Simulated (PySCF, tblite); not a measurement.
**C4H11F3N2Si: geometry, infrared bands and NMR shifts**

What infrared bands and NMR shifts should C4H11F3N2Si (`NCC[SiH2]NCC(F)(F)F`) show?

Programs: tblite 0.8.0 and PySCF 2.14.0, with density-fitted response routines of our own. Each step states its level of theory. These are calculated values for one molecule in the gas phase, unless marked as measured. Atoms count from 0, in the outputs and in this text.

## 1. Starting geometry

21 atoms, charge 0, multiplicity 1; geometry from: force field or distance geometry start.

Bonds of the start (Å): N0–C1 1.47, C1–C2 1.49, C2–Si3 1.88, Si3–N4 1.78, N4–C5 1.45, C5–C6 1.49, C6–F7 1.39, C6–F8 1.39, C6–F9 1.39, N0–H10 1.04, N0–H11 1.02, C1–H12 1.12, C1–H13 1.11, C2–H14 1.13, C2–H15 1.12, Si3–H16 1.45, Si3–H17 1.49, N4–H18 1.05, C5–H19 1.13, C5–H20 1.11.

## 2. Relaxing the molecule with GFN2-xTB

Job settings and geometry (Å):

```
{"job": {"kind": "relax", "xc": "GFN2-xTB", "basis": "xTB"}, "charge": 0, "multiplicity": 1}
N      3.824000    -0.174800     0.043800
C      2.419500    -0.586700    -0.131000
C      1.638500     0.665900    -0.299400
Si    -0.205600     0.367500    -0.544200
N     -1.020400    -0.136400     0.957200
C     -2.378900    -0.597100     0.769000
C     -3.313000     0.406100     0.172500
F     -4.581300    -0.160000     0.060700
F     -2.880500     0.771000    -1.097200
F     -3.362800     1.518800     1.001800
H      4.191200    -0.419800     0.982700
H      3.934100     0.804300    -0.233200
H      2.157100    -1.169600     0.785400
H      2.363600    -1.258500    -1.009200
H      1.970400     1.125900    -1.279500
H      1.842800     1.461300     0.457500
H     -0.728500     1.561200    -1.173000
H     -0.301500    -0.780200    -1.490700
H     -0.473900    -0.947800     1.349800
H     -2.730800    -0.896800     1.803000
H     -2.373100    -1.537300     0.182800
```

The run is started by

```sh
> OMP_NUM_THREADS=1 python probes_run.py task.json out
```

The driver reads the jobs from task.json and runs them one after another.

**Question.** This job is followed by: GFN2-xTB harmonic vibrations, gas phase; GIAO PBE0/pcSseg-1 NMR shielding, non-relativistic, gas phase. Predict these results of the whole session: strongest single infrared mode (GFN2-xTB); zero-point energy (GFN2-xTB); ¹³C shifts against TMS (PBE0/pcSseg-1); ¹H shifts against TMS (PBE0/pcSseg-1, means over atoms taken as alike); ¹⁵N shifts against NH3 (PBE0/pcSseg-1); ²⁹Si shifts against TMS (PBE0/pcSseg-1); ¹⁹F shifts against CFCl3 (PBE0/pcSseg-1, means over atoms taken as alike).

As calculated:

| quantity | value |
| --- | --- |
| strongest single infrared mode (GFN2-xTB) | 2210 cm⁻¹, 393 km/mol |
| zero-point energy (GFN2-xTB) | 97.6 kcal/mol |
| ¹³C shifts against TMS (PBE0/pcSseg-1) | 135.3, 52.0, 44.6, 26.2 ppm |
| ¹H shifts against TMS (PBE0/pcSseg-1, means over atoms taken as alike) | 4.79, 3.38, 2.89, 0.69, 0.54, 0.20 ppm |
| ¹⁵N shifts against NH3 (PBE0/pcSseg-1) | 54.1, 18.3 ppm |
| ²⁹Si shifts against TMS (PBE0/pcSseg-1) | -29.5 ppm |
| ¹⁹F shifts against CFCl3 (PBE0/pcSseg-1, means over atoms taken as alike) | -91.8 ppm |

Relaxing lowered the energy by 1.149 eV in 177 steps; the close pair that moved most is C6–F7, from 1.393 to 1.342 Å. All 57 modes are real, so the xTB geometry is a minimum. The strongest single mode, at 2210 cm⁻¹, moves mainly H16. GFN2-xTB is a fitted tight-binding method: band positions and strengths are rough. Its intensities can rank the bands wrongly. At PBE0/pcSseg-1: The widest tensor belongs to F7, F8, F9: span 167 ppm, with a paramagnetic part of -210 ppm.

Wall time with 21 atoms in the input: PBE0/pcSseg-1 NMR shielding in PySCF, 49 s, on one thread of Arm Neoverse V2. The hosts were shared with other jobs.
